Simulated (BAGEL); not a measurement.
**GaSiH4F (SMILES [F][GaH][SiH3]): a chain of runs**

We compute a single-point energy (HF/def2-SVP), then a single-point energy (NEVPT2(2,2)/def2-SVP) of GaSiH4F. 

The results are computed with BAGEL 1.2.2.

2 further runs of the same task are left out: 2 set aside as unsound or not needed.

## 1. The structure to begin with

GaSiH4F: 7 atoms, total charge 0, spin state singlet. SMILES: `[F][GaH][SiH3]`. The Si3–H5 distance was set to 2.380 Å, away from the relaxed value. At this shape a bond of the SMILES string is far longer than usual.

Bond lengths: F1–Ga2 1.766 Å, Ga2–Si3 2.406 Å, Ga2–H4 1.565 Å, Si3–H6 1.487 Å, Si3–H7 1.487 Å. Angles: F1–Ga2–Si3 112.7°, F1–Ga2–H4 112.3°, Si3–Ga2–H4 135.0°, Ga2–Si3–H6 111.2°, Ga2–Si3–H7 109.6°, H6–Si3–H7 108.9°. A long bond or contact: Si3–H5 2.380 Å.

## 2. A single-point energy at HF/def2-SVP (density fitting with svp-jkfit) (run 1)

Input file input.json:

```json
{ "bagel": [

{
  "title": "molecule",
  "basis": "svp",
  "df_basis": "svp-jkfit",
  "angstrom": "false",
  "geometry": [
    { "atom": "F", "xyz": [  1.76022697, -3.41319309,  3.35369695 ] },
    { "atom": "Ga", "xyz": [  1.35866017, -0.10220395,  3.23483318 ] },
    { "atom": "Si", "xyz": [  1.26644154,  1.50557504, -1.01723957 ] },
    { "atom": "H", "xyz": [  1.13945194,  1.09852803,  5.92844880 ] },
    { "atom": "H", "xyz": [ -2.26030142, -0.23753857, -3.19666071 ] },
    { "atom": "H", "xyz": [  1.04968995,  4.30728299, -1.04029423 ] },
    { "atom": "H", "xyz": [  3.62122926,  0.76347959, -2.35894512 ] }
  ]
},
{
  "title": "hf"
},
{
  "title": "print",
  "file": "orbitals.molden",
  "orbitals": "true"
}

]}
```

Command:

```
$ BAGEL_NUM_THREADS=1 BAGEL input.json > input.out
```

The program printed:

```text
* using 1 threads per process

  ===============================================================
  ===============================================================

  *** Geometry ***

  { "atom" : "F", "xyz" : [      1.760227,     -3.413193,      3.353697 ] },
  { "atom" : "Ga", "xyz" : [      1.358660,     -0.102204,      3.234833 ] },
  { "atom" : "Si", "xyz" : [      1.266442,      1.505575,     -1.017240 ] },
  { "atom" : "H", "xyz" : [      1.139452,      1.098528,      5.928449 ] },
  { "atom" : "H", "xyz" : [     -2.260301,     -0.237539,     -3.196661 ] },
  { "atom" : "H", "xyz" : [      1.049690,      4.307283,     -1.040294 ] },
  { "atom" : "H", "xyz" : [      3.621229,      0.763480,     -2.358945 ] },

  Number of auxiliary basis functions:      543

  Since a DF basis is specified, we compute 2- and 3-index integrals:
    o Being stored without compression. Storage requirement is 0.031 GB

  Number of basis functions:       84
  Number of electrons      :       58

    * METHOD: MOLECULE                             0.26

  *** RHF ***

  === Nuclear Repulsion ===
   243.9835794178

      * DIIS with orbital gradients will be used.

  === RHF iteration (svp) ===
      0      -2313.27924466          0.01653414           0.10
      1      -2313.37897357          0.01234950           0.09
      2      -2313.45759214          0.00121513           0.09
      3      -2313.45916355          0.00031536           0.10
      4      -2313.45923131          0.00009831           0.09
      5      -2313.45923868          0.00002866           0.09
      6      -2313.45923963          0.00001023           0.09
      7      -2313.45923982          0.00000237           0.09
      8      -2313.45923983          0.00000096           0.09
      9      -2313.45923983          0.00000041           0.09
     10      -2313.45923983          0.00000012           0.08
     11      -2313.45923983          0.00000006           0.08
     12      -2313.45923983          0.00000002           0.09
     13      -2313.45923983          0.00000001           0.08
    * SCF iteration converged.

    * Permanent dipole moment:
           (   -0.385152,    -1.189857,    -0.291558) a.u.

    * METHOD: HF                                   1.51

    * METHOD: PRINT                                0.01

  ===============================================================
```

Wall time 2 s (1 thread of Arm Neoverse V2, shared host).

## 3. A single-point energy at NEVPT2(2,2)/def2-SVP (density fitting with svp-jkfit) (run 2)

Input file input.json:

```json
{ "bagel" : [

{
  "title" : "molecule",
  "basis" : "svp",
  "df_basis" : "svp-jkfit",
  "angstrom" : "false",
  "geometry" : [
    { "atom" : "F", "xyz" : [  1.76022697, -3.41319309,  3.35369695 ] },
    { "atom" : "Ga", "xyz" : [  1.35866017, -0.10220395,  3.23483318 ] },
    { "atom" : "Si", "xyz" : [  1.26644154,  1.50557504, -1.01723957 ] },
    { "atom" : "H", "xyz" : [  1.13945194,  1.09852803,  5.92844880 ] },
    { "atom" : "H", "xyz" : [ -2.26030142, -0.23753857, -3.19666071 ] },
    { "atom" : "H", "xyz" : [  1.04968995,  4.30728299, -1.04029423 ] },
    { "atom" : "H", "xyz" : [  3.62122926,  0.76347959, -2.35894512 ] }
  ]
},
{
  "title" : "hf"
},
{
  "title" : "casscf",
  "nstate" : 1,
  "nact" : 2,
  "nclosed" : 28,
  "active" : [29, 30],
  "maxiter" : 200,
  "natocc" : "true"
},
{
  "title" : "nevpt2",
  "nstate" : 1,
  "nact" : 2,
  "nclosed" : 28,
  "active" : [29, 30],
  "maxiter" : 200,
  "natocc" : "true",
  "ncore" : 15
},
{
  "title" : "print",
  "file" : "orbitals.molden",
  "orbitals" : "true"
}

]}
```

Command:

```
$ BAGEL_NUM_THREADS=1 BAGEL input.json > input.out
```

The program printed:

```text
* using 1 threads per process

  ===============================================================
  ===============================================================

  *** Geometry ***

  { "atom" : "F", "xyz" : [      1.760227,     -3.413193,      3.353697 ] },
  { "atom" : "Ga", "xyz" : [      1.358660,     -0.102204,      3.234833 ] },
  { "atom" : "Si", "xyz" : [      1.266442,      1.505575,     -1.017240 ] },
  { "atom" : "H", "xyz" : [      1.139452,      1.098528,      5.928449 ] },
  { "atom" : "H", "xyz" : [     -2.260301,     -0.237539,     -3.196661 ] },
  { "atom" : "H", "xyz" : [      1.049690,      4.307283,     -1.040294 ] },
  { "atom" : "H", "xyz" : [      3.621229,      0.763480,     -2.358945 ] },

  Number of auxiliary basis functions:      543

  Since a DF basis is specified, we compute 2- and 3-index integrals:
    o Being stored without compression. Storage requirement is 0.031 GB

  Number of basis functions:       84
  Number of electrons      :       58

    * METHOD: MOLECULE                             0.25

  *** RHF ***

  === Nuclear Repulsion ===
   243.9835794178

      * DIIS with orbital gradients will be used.

  === RHF iteration (svp) ===
      0      -2313.27924466          0.01653414           0.10
      1      -2313.37897357          0.01234950           0.09
      2      -2313.45759214          0.00121513           0.09
      3      -2313.45916355          0.00031536           0.09
      4      -2313.45923131          0.00009831           0.09
      5      -2313.45923868          0.00002866           0.09
      6      -2313.45923963          0.00001023           0.09
      7      -2313.45923982          0.00000237           0.09
      8      -2313.45923983          0.00000096           0.09
      9      -2313.45923983          0.00000041           0.09
     10      -2313.45923983          0.00000012           0.09
     11      -2313.45923983          0.00000006           0.09
     12      -2313.45923983          0.00000002           0.09
     13      -2313.45923983          0.00000001           0.09
    * SCF iteration converged.

    * Permanent dipole moment:
           (   -0.385152,    -1.189857,    -0.291558) a.u.

    * METHOD: HF                                   1.54

  ---------------------------
      CASSCF calculation
  ---------------------------

    ==== Active orbitals : =====
         Orbital 29
         Orbital 30
    ============================

    * nstate   :      1
    * nclosed  :     28
    * nact     :      2
    * nvirt    :     54
  === CASSCF iteration (svp) ===

    * Using the second-order algorithm

      0  0     -2313.46492074     1.09e-03      0.02

      1  0     -2313.49106374     1.98e-03      0.42

      2  0     -2313.49709302     6.53e-04      0.48

      3  0     -2313.49746829     2.08e-04      0.49

      4  0     -2313.49749524     6.10e-05      0.48

      5  0     -2313.49749730     1.72e-05      0.49

      6  0     -2313.49749746     4.77e-06      0.45

      7  0     -2313.49749747     1.32e-06      0.46

      8  0     -2313.49749747     3.67e-07      0.46

      9  0     -2313.49749747     1.02e-07      0.45

     10  0     -2313.49749747     2.81e-08      0.43

     11  0     -2313.49749747     7.78e-09      0.41

    * Second-order optimization converged. *

     guess   0:   closed 1.                   open ..

  === FCI iteration ===

      0  0     -2313.45682464     6.98e-02      0.00
      1  0     -2313.49740705     2.96e-03      0.00
      2  0 *   -2313.49749747     9.27e-16      0.00

     * ci vector, state   0, <S^2> = 0.0000
       2.     0.9600720849
       .2    -0.2797527333

    * METHOD: CASSCF                               5.25

    * freezing 15 orbitals

  === DF-NEVPT2 calculation ===

    * 3-index integral transformation done
    * assembly done

      NEVPT2 correlation energy:   -0.4828858152      0.14

          (+0)     -0.4559307449
          (+0)'    -0.0046402107
          (+1)     -0.0048642407
          (+1)'    -0.0000000000
          (+2)     -0.0002316124
          (-1)     -0.0140141041
          (-1)'     0.0000000000
          (-2)     -0.0032049024

      NEVPT2 total energy:       -2313.9803832856

    * METHOD: NEVPT2                               0.29

    * METHOD: PRINT                                0.01

  ===============================================================
```

Wall time 7.5 s (1 thread of Arm Neoverse V2, shared host).

## 4. Results

```
                                 quantity           value
         run 1, HF/def2-SVP: total energy  -2313.45924 Eh
        run 1, HF/def2-SVP: dipole moment          3.26 D
          run 1, HF/def2-SVP: HOMO energy        -9.93 eV
          run 1, HF/def2-SVP: LUMO energy         0.11 eV
        run 1, HF/def2-SVP: HOMO–LUMO gap        10.04 eV
run 2, NEVPT2(2,2)/def2-SVP: total energy  -2313.98038 Eh
```
